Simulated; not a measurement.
# BaZnIn3: the cost of one run

Method: DFT PBE, scalar-relativistic, plane waves, PAW.

1 further run of the same task is left out (it didn't finish).

**1. The system as given**

Symmetry: Pm-3m, No. 221, cubic system. The conventional cell has a = 5.119 Å, b = 5.119 Å, c = 5.119 Å, α = 90.00°, β = 90.00°, γ = 90.00°. Ba (site symmetry m-3m) has 12 In at 3.62 Å in its first shell of neighbours. Zn (site symmetry m-3m) is surrounded by 6 In at 2.56 Å. In (site symmetry 4/mmm) has 2 Zn at 2.56 Å in its first shell of neighbours.

Coordinates:

```
CELL_PARAMETERS angstrom
5.11910 0.00000 0.00000
0.00000 5.11910 0.00000
0.00000 0.00000 5.11910
ATOMIC_POSITIONS crystal
Ba 0.00000 0.00000 0.00000
Zn 0.50000 0.50000 0.50000
In 0.00000 0.50000 0.50000
In 0.50000 0.00000 0.50000
In 0.50000 0.50000 0.00000
```

This is candidate A: cubic perovskite type (Pm-3m, No. 221).

(A quick probe on a coarse mesh, which set the mesh and smearing, is not shown.)

**3. Rough relaxation on the coarse mesh (candidate A)**

Contents of input.yaml:

```yaml
crystal:
  lattice:
    - [5.1190954684, 0.0, 0.0]
    - [0.0, 5.1190954684, 0.0]
    - [0.0, 0.0, 5.1190954684]
  atoms:
    - { symbol: Ba, position: [0.0, 0.0, 0.0] }
    - { symbol: Zn, position: [0.5, 0.5, 0.5] }
    - { symbol: In, position: [0.0, 0.5, 0.5] }
    - { symbol: In, position: [0.5, 0.0, 0.5] }
    - { symbol: In, position: [0.5, 0.5, 0.0] }
basis:
  ecutwfc: 420
kpoints:
  mp_grid: { grid: [4, 4, 4] }
hamiltonian:
  xc: pbe
scf:
  occupations: { method: gaussian, width: 0.1 }
  lower_state_search: "off"
output:
  forces: true
  stress: true
  eigenvalues: true
relax:
  adjacent_minimum: "off"
  f_tol: 0.04
  max_steps: 70
  cell: { stress_tol: 0.4 }
```

Command:

```sh
dft run input.yaml --threads 1 --pin off --max-ram 2560MiB --backend cpu --events-out ev --progress --plain --runs-dir out
```

What time and memory should one allow on 1 thread of Arm Neoverse V1, shared host?

About 20 s, with a peak of 0.41 GiB.
